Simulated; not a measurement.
# Si: levels of theory, part 2 of 3

Aim: for Si, compare levels of theory.

DFT PBE, scalar-relativistic, plane waves, PAW, and further levels as typed in the inputs.

### 3 Relaxing cell and atoms: LDA

input.yaml reads:

```yaml
crystal:
  lattice:
    - [0.0, 2.7155, 2.7155]
    - [2.7155, 0.0, 2.7155]
    - [2.7155, 2.7155, 0.0]
  atoms:
    - { symbol: Si, position: [0.0, 0.0, 0.0] }
    - { symbol: Si, position: [0.25, 0.25, 0.25] }
scf:
  occupations: { method: gaussian, width: 0.02 }
output:
  forces: true
  stress: true
kpoints:
  mp_grid: { grid: [14, 14, 14] }
hamiltonian:
  xc: lda
relax:
  f_tol: 0.003
  cell: { stress_tol: 0.02 }
```

Run with:

```bash
dft run input.yaml --threads 2 --pin off --max-ram 4096MiB --backend cpu --events-out ev --progress --plain --runs-dir out
```

The program printed:

```text
Warning: RAYON_NUM_THREADS=2 ignored (pool sized by the plan → 2); use --threads N
Engine: dft, x86_64-unknown-linux-gnu
Pseudopotentials: kind: paw
Pseudopotential: Si, paw, valence charge 4, recommended cutoff 420 eV (normal), Si.paw
Functional definition: SPW92
  exchange = slater_x
  correlation = pw_c
Crystal: 2 atoms, lattice volume = 40.048 Å³
Basis set: ecut = 420 eV, 749 PW (Γ)
Bands: 8, of which v1, the nominal top of the filled ones, is band 4 counted from 1 (3 counted from 0)
Symmetry: 48 space group operations
Space group: Fd-3m (ITA 227), of the structure as read, at distance tolerance 3.4e-5 Å
k-points: 104 of 2744
Non-local potential: Si, projectors of the file, l = 0: 2, l = 1: 2, l = 2: 2
PAW form: soft (Blöchl's): semilocal exchange-correlation on the pseudo side does not see the compensation charge
PAW frozen core: Si, regenerated for the run's functional, and the local potential with it (the file was generated under x = pbe(κ = 0.804, μ = 0.2195149727645171), c = pbe(β = 0.06672455060314922))
PAW one-centre angular grid: Si, 110 points (default); XC on 64 Gauss nodes
Initial density: superposition of atomic densities (neutral atoms: chi_scale 0, normalization atom), corrected by the library's trained network
Initial wavefunctions: pseudopotential atomic-orbital guess
Functional: x = slater, c = lda
SCF iter   1: F=—  HF=-1217.294388 eV  |F-HF|=—  |Δ(HF+E_count)|=         —  Δρ=4.30e-3  dr2=4.37e-3  ethr=1.77e-3  ⟨swp⟩=6.2  Hψ=7598  notcnv=0
preconditioner: auto → none  [insulator: Δε(μ)=0.477 eV  Ē_g=9.403 eV  σ=0.020 eV  W_gap=1.00  n_scr=8 (ndim 8)  ℏωp=16.6 eV  f_vac=0.000  D(μ)=0.00/eV (n_scr^D=0)  ε∞_Penn≈4.1]
SCF iter   2: F=—  HF=-1217.293844 eV  |F-HF|=—  |Δ(HF+E_count)|=   5.44e-4  Δρ=1.99e-3  dr2=9.28e-4  ethr=5.47e-5  ⟨swp⟩=2.1  Hψ=1899  notcnv=0
SCF iter   3: F=—  HF=-1217.293676 eV  |F-HF|=—  |Δ(HF+E_count)|=   1.68e-4  Δρ=8.29e-5  dr2=2.65e-6  ethr=1.16e-5  ⟨swp⟩=1.1  Hψ=872  notcnv=0
SCF iter   4: F=—  HF=-1217.293678 eV  |F-HF|=—  |Δ(HF+E_count)|=   1.62e-6  Δρ=2.93e-5  dr2=3.75e-7  ethr=3.31e-8  ⟨swp⟩=2.1  Hψ=1248  notcnv=0
iter 5 did not close the SCF: its close was put off for the readings that it lacked (scf_convergence_deferred on its scf_iter line)
SCF iter   5: F=-1217.293678 eV  HF=-1217.293678 eV  |F-HF|=8.83e-9  |Δ(HF+E_count)|=   1.34e-7  Δρ=8.48e-6  dr2=2.11e-8  ethr=4.68e-9  ⟨swp⟩=2.0  Hψ=1248  notcnv=0
SCF iter   6: F=-1217.293678 eV  HF=-1217.293678 eV  |F-HF|=4.09e-12  |Δ(HF+E_count)|=   6.07e-9  Δρ=1.63e-7  dr2=8.80e-12  ethr=2.64e-10  ⟨swp⟩=2.0  Hψ=2892  notcnv=0
SCF 1 converged in 6 iterations: F = -1217.293678 eV  dr2 = 8.80e-12
relax step   1: F+E_penalty+E_count = -1217.29367793 eV  Δ(F+E_penalty+E_count) = +0.000e0 eV  max|allowed force component| = 1.330e-17 eV/Å  Δτ_max = 0.0000 Å  P = -1.497 GPa  Ω = 40.048 Å³  (6 SCF iters, dr2 threshold 1.00e-7 eV, accepted)
Crystal: 2 atoms, lattice volume = 39.565 Å³
Initial density: handed on by an earlier stage of this run
Initial wavefunctions: those handed on with the density
iter 1 solved again at ethr=4.14e-6 eV; its pass at ethr=3.10e-3 eV (dr2=3.31e-4 eV) is discarded
SCF iter   1: F=—  HF=-1217.296785 eV  |F-HF|=—  |Δ(HF+E_count)|=         —  Δρ=7.73e-4  dr2=3.43e-4  ethr=4.14e-6  ⟨swp⟩=2.7  Hψ=7757  notcnv=0
preconditioner: auto → none  [insulator: Δε(μ)=0.460 eV  Ē_g=9.464 eV  σ=0.020 eV  W_gap=1.00  n_scr=8 (ndim 8)  ℏωp=16.7 eV  f_vac=0.000  D(μ)=0.00/eV (n_scr^D=0)  ε∞_Penn≈4.1]
SCF iter   2: F=—  HF=-1217.296657 eV  |F-HF|=—  |Δ(HF+E_count)|=   1.29e-4  Δρ=2.73e-4  dr2=3.65e-5  ethr=4.14e-6  ⟨swp⟩=2.0  Hψ=1197  notcnv=0
SCF iter   3: F=—  HF=-1217.296643 eV  |F-HF|=—  |Δ(HF+E_count)|=   1.37e-5  Δρ=3.43e-5  dr2=3.33e-7  ethr=4.56e-7  ⟨swp⟩=2.0  Hψ=1248  notcnv=0
SCF iter   4: F=-1217.296643 eV  HF=-1217.296643 eV  |F-HF|=2.51e-10  |Δ(HF+E_count)|=   6.05e-8  Δρ=1.36e-6  dr2=4.96e-10  ethr=2.50e-9  ⟨swp⟩=4.0  Hψ=2493  notcnv=0
SCF 2 converged in 4 iterations: F = -1217.296643 eV  dr2 = 4.96e-10
relax step   2: F+E_penalty+E_count = -1217.29664283 eV  Δ(F+E_penalty+E_count) = -2.965e-3 eV  max|allowed force component| = 3.238e-17 eV/Å  Δτ_max = 0.0000 Å  P = -0.372 GPa  Ω = 39.565 Å³  energy of the carried Pulay correction = +1.331e-4 eV  (4 SCF iters, dr2 threshold 2.00e-7 eV, accepted)
Crystal: 2 atoms, lattice volume = 39.408 Å³
iter 1 solved again at ethr=4.55e-7 eV; its pass at ethr=3.10e-3 eV (dr2=3.64e-5 eV) is discarded
SCF iter   1: F=—  HF=-1217.296880 eV  |F-HF|=—  |Δ(HF+E_count)|=         —  Δρ=2.56e-4  dr2=3.75e-5  ethr=4.55e-7  ⟨swp⟩=1.8  Hψ=7504  notcnv=0
preconditioner: auto → none  [insulator: Δε(μ)=0.447 eV  Ē_g=9.481 eV  σ=0.020 eV  W_gap=1.00  n_scr=8 (ndim 8)  ℏωp=16.7 eV  f_vac=0.000  D(μ)=0.00/eV (n_scr^D=0)  ε∞_Penn≈4.1]
SCF iter   2: F=—  HF=-1217.296866 eV  |F-HF|=—  |Δ(HF+E_count)|=   1.40e-5  Δρ=9.04e-5  dr2=4.00e-6  ethr=4.55e-7  ⟨swp⟩=2.0  Hψ=1192  notcnv=0
SCF iter   3: F=-1217.296865 eV  HF=-1217.296865 eV  |F-HF|=8.38e-9  |Δ(HF+E_count)|=   1.51e-6  Δρ=1.14e-5  dr2=3.63e-8  ethr=2.50e-9  ⟨swp⟩=3.0  Hψ=3325  notcnv=0
SCF 3 converged in 3 iterations: F = -1217.296865 eV  dr2 = 3.63e-8
relax step   3: F+E_penalty+E_count = -1217.29686451 eV  Δ(F+E_penalty+E_count) = -2.217e-4 eV  max|allowed force component| = 3.701e-17 eV/Å  Δτ_max = 0.0000 Å  P = +0.010 GPa  Ω = 39.408 Å³  energy of the carried Pulay correction = +1.767e-4 eV  (3 SCF iters, dr2 threshold 2.00e-7 eV, accepted)
Initial wavefunctions: pseudopotential atomic-orbital guess (no wavefunctions were taken with the density)
iter 1 solved again at ethr=9.92e-8 eV; its pass at ethr=3.10e-3 eV (dr2=7.93e-6 eV) is discarded
SCF iter   1: F=—  HF=-1217.296699 eV  |F-HF|=—  |Δ(HF+E_count)|=         —  Δρ=1.85e-5  dr2=4.51e-8  ethr=9.92e-8  ⟨swp⟩=3.0  Hψ=10154  notcnv=0
preconditioner: auto → none  [insulator: Δε(μ)=0.444 eV  Ē_g=9.480 eV  σ=0.020 eV  W_gap=1.00  n_scr=8 (ndim 8)  ℏωp=16.7 eV  f_vac=0.000  D(μ)=0.00/eV (n_scr^D=0)  ε∞_Penn≈4.1]
SCF iter   2: F=—  HF=-1217.296698 eV  |F-HF|=—  |Δ(HF+E_count)|=   2.87e-7  Δρ=9.15e-6  dr2=1.07e-8  ethr=5.63e-10  ⟨swp⟩=1.4  Hψ=886  notcnv=0
SCF iter   3: F=—  HF=-1217.296698 eV  |F-HF|=—  |Δ(HF+E_count)|=   6.19e-9  Δρ=2.80e-7  dr2=1.39e-11  ethr=1.33e-10  ⟨swp⟩=1.2  Hψ=867  notcnv=0
SCF iter   4: F=-1217.296698 eV  HF=-1217.296698 eV  |F-HF|=9.09e-13  |Δ(HF+E_count)|=  1.52e-11  Δρ=6.35e-8  dr2=5.25e-13  ethr=1.00e-12  ⟨swp⟩=5.3  Hψ=2952  notcnv=0
SCF 4 converged in 4 iterations: F = -1217.296698 eV  dr2 = 5.25e-13
relax step   4: F+E_penalty+E_count = -1217.29669830 eV  Δ(F+E_penalty+E_count) = +1.662e-4 eV  max|allowed force component| = 1.099e-17 eV/Å  Δτ_max = 0.0000 Å  P = +0.004 GPa  Ω = 39.408 Å³  stress off target by 3.76e-3 GPa  SCF on the basis re-selected at this cell (its energy is not comparable with the rows above)  (4 SCF iters)
basis re-selected at this cell: Δ(F+E_penalty+E_count) = +1.662e-4 eV, ΔP = -0.006 GPa vs the last step (what re-selecting the basis moved, of the pressure what is left beyond the Pulay correction that the steps carried, after the strain that the cell walked since its last selection, with what the two solves' SCF thresholds leave and, on support functions, any second-order correction that the steps lacked; it is no measure of the basis error at this ecutwfc). This SCF's stress stands 3.76e-3 GPa from its target on what of the cell is left free (relax.cell.stress_tol is 2.00e-2 GPa) and its largest allowed force component is 1.10e-17 eV/Å (relax.f_tol is 3.00e-3 eV/Å): within both
SCF converged after 4 iterations
Free energy (F): -1217.296698 eV
Harris-Foulkes:  -1217.296698 eV  (|F-HF|=9.09e-13)
Internal energy: -1217.296698 eV  (E = F + TS)
E sigma→0 (E₀):  -1217.296698 eV
Fermi energy:    6.440060 eV
--- Per-component energies (eV) ---
  E_band       = 8.793140
  E_kinetic    = 81.466365
  E_local      = -55.913235  (includes V_loc(G=0)·N_el)
  E_nonlocal   = 54.269355
  E_hartree    = 14.685368
  E_xc         = -109.860631
  E_vxc        = -94.574968  (∫ρ·V_xc dr)
  E_paw        = -972.364079  (= ΣΔE_a)
  E_vpaw       = -5.825125  (= ΣTr[D̂ρ^β])
  E_aug_tail   = 0.000011  (compensation charges beyond the density's cutoff)
  E_ewald      = -229.748514
  E_core_change = 0.168661  (= ΣΔE_core)
  E_smearing   = -0.000000  (= −TS)
  E_closure    = -0.000000  (closes the sum)
  Σ components = -1217.296698   (vs F -1217.296698, Δ=0.00e0)
--- Forces (eV/Å), atoms counted from 1 ---
  atom   1  Si     0.00000000    -0.00000000    -0.00000000
  atom   2  Si    -0.00000000    -0.00000000     0.00000000
  max |Σ_I F_I| component: 3.35e-17 eV/Å
--- Stress (GPa, compression-positive) ---
        0.003756      -0.000000      -0.000000
       -0.000000       0.003756      -0.000000
       -0.000000      -0.000000       0.003756
  P = ⅓ Tr σ = 0.0038 GPa (0.038 kbar)
--- Relaxed structure (3 steps of the walk, 3 accepted, 1 SCFs on fresh bases) ---
  F+E_penalty+E_count = -1217.29669830 eV   max|allowed force component| = 1.099e-17 eV/Å   (the final SCF, on the basis selected at the relaxed cell)
  cell:  # Å, volume = 39.4084 Å³
    - [-6.369215041119489e-35, 2.7009700536402996, 2.7009700536402996]
    - [2.7009700536402996, -4.713219130428421e-34, 2.7009700536402996]
    - [2.7009700536402996, 2.7009700536402996, -8.407363854277723e-34]
  atoms:
    - { symbol: Si, position: [-5.910298730704093e-35, 6.205813667239298e-35, 1.477574682676023e-35] }
    - { symbol: Si, position: [0.25, 0.25, 0.25] }
```

It took 2.3 s on 2 threads of Intel Xeon Platinum 8488C (Sapphire Rapids), shared host; peak memory 0.39 GiB.

Step by step:

| step | E - E(step 1) (eV/cell) | largest force component (eV/Å) | pressure (GPa) | volume (Å³) |
| --- | --- | --- | --- | --- |
| 1 | 0.0000 | 0.0000 | -1.50 | 40.05 |
| 2 | -0.0030 | 0.0000 | -0.37 | 39.57 |
| 3 | -0.0032 | 0.0000 | 0.01 | 39.41 |
| 4 | -0.0030 | 0.0000 | 0.00 | 39.41 |

Step 1 is the start. Step 4 repeats the geometry before it on a plane-wave basis chosen anew for that cell, so its energy need not be comparable with the rows above.

Lengths and angles in the start's conventional setting:

|  | before | after | change |
| --- | --- | --- | --- |
| a (Å) | 5.431 | 5.402 | -0.5 % |
| b (Å) | 5.431 | 5.402 | -0.5 % |
| c (Å) | 5.431 | 5.402 | -0.5 % |
| volume (Å³/atom) | 20.02 | 19.70 | -1.6 % |
| shortest distance (Å) | 2.352 | 2.339 | -0.5 % |
| space group (0.01 Å) | Fd-3m | Fd-3m | same |

The run keeps the 48 symmetry operations of the start, so it could not have lowered the symmetry.

### 4 Relaxing cell and atoms: r2SCAN

Edit input.yaml of step 3 so:

```diff
@@ -16,3 +16,3 @@
 hamiltonian:
-  xc: lda
+  xc: r2scan
 relax:
```

Run with:

```bash
dft run input.yaml --threads 2 --pin off --max-ram 4096MiB --backend cpu --events-out ev --progress --plain --runs-dir out
```

The program printed:

```text
Warning: RAYON_NUM_THREADS=2 ignored (pool sized by the plan → 2); use --threads N
[... 2 set-up lines as earlier in the session ...]
Pseudopotential: Si, paw, valence charge 4, recommended cutoff 500 eV (meta_gga), Si.paw
Functional definition: r2SCAN
  parameter k0 = 0.174
  parameter k1 = 0.065
  parameter a1 = 4.9479
  exchange = r2scan_x(k0 = k0, k1 = k1, a1 = a1)
  correlation = r2scan_c
Crystal: 2 atoms, lattice volume = 40.048 Å³
Basis set: ecut = 500 eV, 965 PW (Γ), exchange–correlation on 120×120×120 points (64 copies of the dense FFT grid, shifted against one another)
Bands: 8, of which v1, the nominal top of the filled ones, is band 4 counted from 1 (3 counted from 0)
[... 2 set-up lines as earlier in the session ...]
k-points: 104 of 2744
[... 2 set-up lines as earlier in the session ...]
PAW frozen core: Si, regenerated for the run's functional (the file was generated under x = pbe(κ = 0.804, μ = 0.2195149727645171), c = pbe(β = 0.06672455060314922))
PAW one-centre angular grid: Si, 302 points (default); XC on 160 Gauss nodes
[... 2 set-up lines as earlier in the session ...]
Functional: x = r2scan, c = r2scan; τ floored in thin density (d = 2e-4 eV/Å³)
SCF iter   1: F=—  HF=-1278.117263 eV  |F-HF|=—  |Δ(HF+E_count)|=         —  Δρ=3.13e-3  dr2=2.97e-3  dr2_τ=1.25e-2  ethr=1.77e-3  ⟨swp⟩=6.2  Hψ=7722  notcnv=0
preconditioner: auto → none  [insulator: Δε(μ)=0.727 eV  Ē_g=10.077 eV  σ=0.020 eV  W_gap=1.00  n_scr=8 (ndim 8)  ℏωp=16.6 eV  f_vac=0.000  D(μ)=0.00/eV (n_scr^D=0)  ε∞_Penn≈3.7]
SCF iter   2: F=—  HF=-1278.132752 eV  |F-HF|=—  |Δ(HF+E_count)|=   1.55e-2  Δρ=1.84e-3  dr2=9.10e-4  dr2_τ=4.80e-6  ethr=3.71e-5  ⟨swp⟩=2.0  Hψ=2503  notcnv=0
SCF iter   3: F=—  HF=-1278.132713 eV  |F-HF|=—  |Δ(HF+E_count)|=   3.95e-5  Δρ=2.37e-4  dr2=1.38e-5  dr2_τ=5.94e-7  ethr=1.14e-5  ⟨swp⟩=2.2  Hψ=1095  notcnv=0
SCF iter   4: F=—  HF=-1278.132720 eV  |F-HF|=—  |Δ(HF+E_count)|=   7.68e-6  Δρ=4.74e-5  dr2=3.32e-7  dr2_τ=5.21e-9  ethr=1.73e-7  ⟨swp⟩=2.2  Hψ=1249  notcnv=0
iter 5 did not close the SCF: its close was put off for the readings that it lacked (scf_convergence_deferred on its scf_iter line)
SCF iter   5: F=-1278.132721 eV  HF=-1278.132721 eV  |F-HF|=1.55e-8  |Δ(HF+E_count)|=   6.96e-7  Δρ=1.02e-5  dr2=2.14e-8  dr2_τ=1.84e-10  ethr=4.15e-9  ⟨swp⟩=2.0  Hψ=1248  notcnv=0
SCF iter   6: F=-1278.132721 eV  HF=-1278.132721 eV  |F-HF|=1.41e-10  |Δ(HF+E_count)|=   1.75e-8  Δρ=1.07e-6  dr2=2.33e-10  dr2_τ=1.17e-12  ethr=2.67e-10  ⟨swp⟩=2.0  Hψ=2896  notcnv=0
SCF 1 converged in 6 iterations: F = -1278.132721 eV  dr2 = 2.33e-10
relax step   1: F+E_penalty+E_count = -1278.13272115 eV  Δ(F+E_penalty+E_count) = +0.000e0 eV  max|allowed force component| = 4.626e-18 eV/Å  Δτ_max = 0.0000 Å  P = +0.719 GPa  Ω = 40.048 Å³  (6 SCF iters, dr2 threshold 1.00e-7 eV, accepted)
Crystal: 2 atoms, lattice volume = 40.281 Å³
[... 2 set-up lines as earlier in the session ...]
iter 1 solved again at ethr=6.84e-7 eV; its pass at ethr=3.10e-3 eV (dr2=5.47e-5 eV) is discarded
SCF iter   1: F=—  HF=-1278.133234 eV  |F-HF|=—  |Δ(HF+E_count)|=         —  Δρ=3.07e-4  dr2=5.46e-5  dr2_τ=1.05e-5  ethr=6.84e-7  ⟨swp⟩=2.7  Hψ=7422  notcnv=0
automatic band count: iteration 1 solves 7 bands in place of 8: the levels show a gap, and the empty bands left out lie too high to hold charge; the band table lists the bands solved (type scf.n_extra_bands for more)
preconditioner: auto → none  [insulator: Δε(μ)=0.770 eV  Ē_g=9.252 eV  σ=0.020 eV  W_gap=1.00  n_scr=8 (ndim 8)  ℏωp=16.5 eV  f_vac=0.000  D(μ)=0.00/eV (n_scr^D=0)  ε∞_Penn≈4.2]
SCF iter   2: F=—  HF=-1278.133337 eV  |F-HF|=—  |Δ(HF+E_count)|=   1.03e-4  Δρ=1.58e-4  dr2=1.30e-5  dr2_τ=4.22e-8  ethr=6.83e-7  ⟨swp⟩=2.5  Hψ=1154  notcnv=0
SCF iter   3: F=—  HF=-1278.133336 eV  |F-HF|=—  |Δ(HF+E_count)|=   7.53e-7  Δρ=2.18e-5  dr2=2.80e-7  dr2_τ=1.95e-9  ethr=1.63e-7  ⟨swp⟩=2.2  Hψ=1147  notcnv=0
SCF iter   4: F=-1278.133336 eV  HF=-1278.133336 eV  |F-HF|=2.25e-9  |Δ(HF+E_count)|=   3.49e-8  Δρ=4.48e-6  dr2=8.52e-9  dr2_τ=1.02e-10  ethr=2.50e-9  ⟨swp⟩=4.0  Hψ=2288  notcnv=0
SCF 2 converged in 4 iterations: F = -1278.133336 eV  dr2 = 8.52e-9
relax step   2: F+E_penalty+E_count = -1278.13333610 eV  Δ(F+E_penalty+E_count) = -6.149e-4 eV  max|allowed force component| = 1.076e-16 eV/Å  Δτ_max = 0.0000 Å  P = +0.146 GPa  Ω = 40.281 Å³  energy of the carried Pulay correction = -1.149e-5 eV  (4 SCF iters, dr2 threshold 2.00e-7 eV, accepted)
Crystal: 2 atoms, lattice volume = 40.341 Å³
iter 1 solved again at ethr=4.86e-8 eV; its pass at ethr=3.10e-3 eV (dr2=3.89e-6 eV) is discarded
SCF iter   1: F=—  HF=-1278.133354 eV  |F-HF|=—  |Δ(HF+E_count)|=         —  Δρ=8.20e-5  dr2=3.88e-6  dr2_τ=6.83e-7  ethr=4.86e-8  ⟨swp⟩=2.5  Hψ=7380  notcnv=0
automatic band count: iteration 1 solves 7 bands in place of 8: the levels show a gap, and the empty bands left out lie too high to hold charge; the band table lists the bands solved (type scf.n_extra_bands for more)
preconditioner: auto → none  [insulator: Δε(μ)=0.773 eV  Ē_g=9.247 eV  σ=0.020 eV  W_gap=1.00  n_scr=8 (ndim 8)  ℏωp=16.5 eV  f_vac=0.000  D(μ)=0.00/eV (n_scr^D=0)  ε∞_Penn≈4.2]
SCF iter   2: F=—  HF=-1278.133361 eV  |F-HF|=—  |Δ(HF+E_count)|=   6.95e-6  Δρ=4.22e-5  dr2=9.21e-7  dr2_τ=3.00e-9  ethr=4.85e-8  ⟨swp⟩=2.4  Hψ=1151  notcnv=0
SCF iter   3: F=-1278.133361 eV  HF=-1278.133361 eV  |F-HF|=3.77e-9  |Δ(HF+E_count)|=   3.32e-8  Δρ=5.62e-6  dr2=1.83e-8  dr2_τ=1.26e-10  ethr=6.66e-10  ⟨swp⟩=3.0  Hψ=3019  notcnv=0
SCF 3 converged in 3 iterations: F = -1278.133361 eV  dr2 = 1.83e-8
relax step   3: F+E_penalty+E_count = -1278.13336071 eV  Δ(F+E_penalty+E_count) = -2.462e-5 eV  max|allowed force component| = 1.018e-16 eV/Å  Δτ_max = 0.0000 Å  P = +0.002 GPa  Ω = 40.341 Å³  energy of the carried Pulay correction = -1.442e-5 eV  (3 SCF iters, dr2 threshold 5.32e-8 eV, accepted)
[... 1 set-up line as earlier in the session ...]
iter 1 solved again at ethr=8.64e-8 eV; its pass at ethr=3.10e-3 eV (dr2=6.91e-6 eV) is discarded
SCF iter   1: F=—  HF=-1278.133377 eV  |F-HF|=—  |Δ(HF+E_count)|=         —  Δρ=6.27e-6  dr2=1.82e-8  dr2_τ=8.45e-10  ethr=8.64e-8  ⟨swp⟩=3.1  Hψ=10361  notcnv=0
preconditioner: auto → none  [insulator: Δε(μ)=0.773 eV  Ē_g=10.026 eV  σ=0.020 eV  W_gap=1.00  n_scr=8 (ndim 8)  ℏωp=16.5 eV  f_vac=0.000  D(μ)=0.00/eV (n_scr^D=0)  ε∞_Penn≈3.7]
SCF iter   2: F=—  HF=-1278.133376 eV  |F-HF|=—  |Δ(HF+E_count)|=   1.46e-6  Δρ=2.77e-6  dr2=2.89e-9  dr2_τ=3.43e-11  ethr=2.27e-10  ⟨swp⟩=2.7  Hψ=1249  notcnv=0
SCF iter   3: F=-1278.133376 eV  HF=-1278.133376 eV  |F-HF|=3.80e-11  |Δ(HF+E_count)|=   1.35e-9  Δρ=2.22e-7  dr2=2.51e-12  dr2_τ=6.19e-13  ethr=1.00e-12  ⟨swp⟩=4.8  Hψ=3897  notcnv=0
SCF 4 converged in 3 iterations: F = -1278.133376 eV  dr2 = 2.51e-12
relax step   4: F+E_penalty+E_count = -1278.13337577 eV  Δ(F+E_penalty+E_count) = -1.506e-5 eV  max|allowed force component| = 8.327e-17 eV/Å  Δτ_max = 0.0000 Å  P = +0.001 GPa  Ω = 40.341 Å³  stress off target by 1.33e-3 GPa  SCF on the basis re-selected at this cell (its energy is not comparable with the rows above)  (3 SCF iters)
basis re-selected at this cell: Δ(F+E_penalty+E_count) = -1.506e-5 eV, ΔP = -0.000 GPa vs the last step (what re-selecting the basis moved, of the pressure what is left beyond the Pulay correction that the steps carried, after the strain that the cell walked since its last selection, with what the two solves' SCF thresholds leave and, on support functions, any second-order correction that the steps lacked; it is no measure of the basis error at this ecutwfc). This SCF's stress stands 1.33e-3 GPa from its target on what of the cell is left free (relax.cell.stress_tol is 2.00e-2 GPa) and its largest allowed force component is 8.33e-17 eV/Å (relax.f_tol is 3.00e-3 eV/Å): within both
SCF converged after 3 iterations
Free energy (F): -1278.133376 eV
Harris-Foulkes:  -1278.133376 eV  (|F-HF|=3.80e-11)
Internal energy: -1278.133376 eV  (E = F + TS)
E sigma→0 (E₀):  -1278.133376 eV
Fermi energy:    6.462179 eV
--- Per-component energies (eV) ---
  E_band       = 6.414997
  E_kinetic    = 80.801807
  E_local      = -53.779355  (includes V_loc(G=0)·N_el)
  E_nonlocal   = 49.998558
  E_hartree    = 14.985091
  E_xc         = -103.009562
  E_vxc        = -99.484157  (∫ρ·V_xc dr)
  E_paw        = -1039.012038  (= ΣΔE_a)
  E_vpaw       = -4.984433  (= ΣTr[D̂ρ^β])
  E_aug_tail   = 0.000009  (compensation charges beyond the density's cutoff)
  E_vtau       = 3.892386  (kinetic-family band-sum trace: ∫τ·v_τ [+ j·A + Jᵃ·Aᵃ] dr)
  E_ewald      = -227.965019
  E_core_change = -0.152866  (= ΣΔE_core)
  E_smearing   = -0.000000  (= −TS)
  E_closure    = 0.000000  (closes the sum)
  Σ components = -1278.133376   (vs F -1278.133376, Δ=0.00e0)
--- Forces (eV/Å), atoms counted from 1 ---
  atom   1  Si    -0.00000000    -0.00000000    -0.00000000
  atom   2  Si     0.00000000     0.00000000     0.00000000
  max |Σ_I F_I| component: 9.25e-18 eV/Å
--- Stress (GPa, compression-positive) ---
        0.001329      -0.000000      -0.000000
       -0.000000       0.001329      -0.000000
       -0.000000      -0.000000       0.001329
  P = ⅓ Tr σ = 0.0013 GPa (0.013 kbar)
--- Relaxed structure (3 steps of the walk, 3 accepted, 1 SCFs on fresh bases) ---
  F+E_penalty+E_count = -1278.13337577 eV   max|allowed force component| = 8.327e-17 eV/Å   (the final SCF, on the basis selected at the relaxed cell)
  cell:  # Å, volume = 40.3406 Å³
    - [-2.547686016447796e-35, 2.7221012272888885, 2.7221012272888885]
    - [2.7221012272888885, 1.9107645123358462e-35, 2.7221012272888885]
    - [2.7221012272888885, 2.7221012272888885, 1.5923037602798719e-34]
  atoms:
    - { symbol: Si, position: [-1.0343022778732161e-35, 4.4327240480280684e-36, 1.0343022778732161e-35] }
    - { symbol: Si, position: [0.24999999999999997, 0.24999999999999997, 0.24999999999999997] }
```

Run time: 4.9 s. Hardware: 2 threads of Intel Xeon Platinum 8488C (Sapphire Rapids), shared host; peak memory 0.53 GiB.

Relaxation path:

```
step  E - E(step 1) (eV/cell)  largest force component (eV/Å)  pressure (GPa)  volume (Å³)
   1                   0.0000                          0.0000            0.72        40.05
   2                  -0.0006                          0.0000            0.15        40.28
   3                  -0.0006                          0.0000            0.00        40.34
   4                  -0.0007                          0.0000            0.00        40.34
```

Step 1 is the start. Step 4 repeats the geometry before it on a plane-wave basis chosen anew for that cell, so its energy need not be comparable with the rows above.

Lengths and angles in the start's conventional setting:

|  | before | after | change |
| --- | --- | --- | --- |
| a (Å) | 5.431 | 5.444 | +0.2 % |
| b (Å) | 5.431 | 5.444 | +0.2 % |
| c (Å) | 5.431 | 5.444 | +0.2 % |
| volume (Å³/atom) | 20.02 | 20.17 | +0.7 % |
| shortest distance (Å) | 2.352 | 2.357 | +0.2 % |
| space group (0.01 Å) | Fd-3m | Fd-3m | same |

Forces and stress were held to the start's 48 operations: a distortion of lower symmetry was not tested.

[end of part 2 of 3]
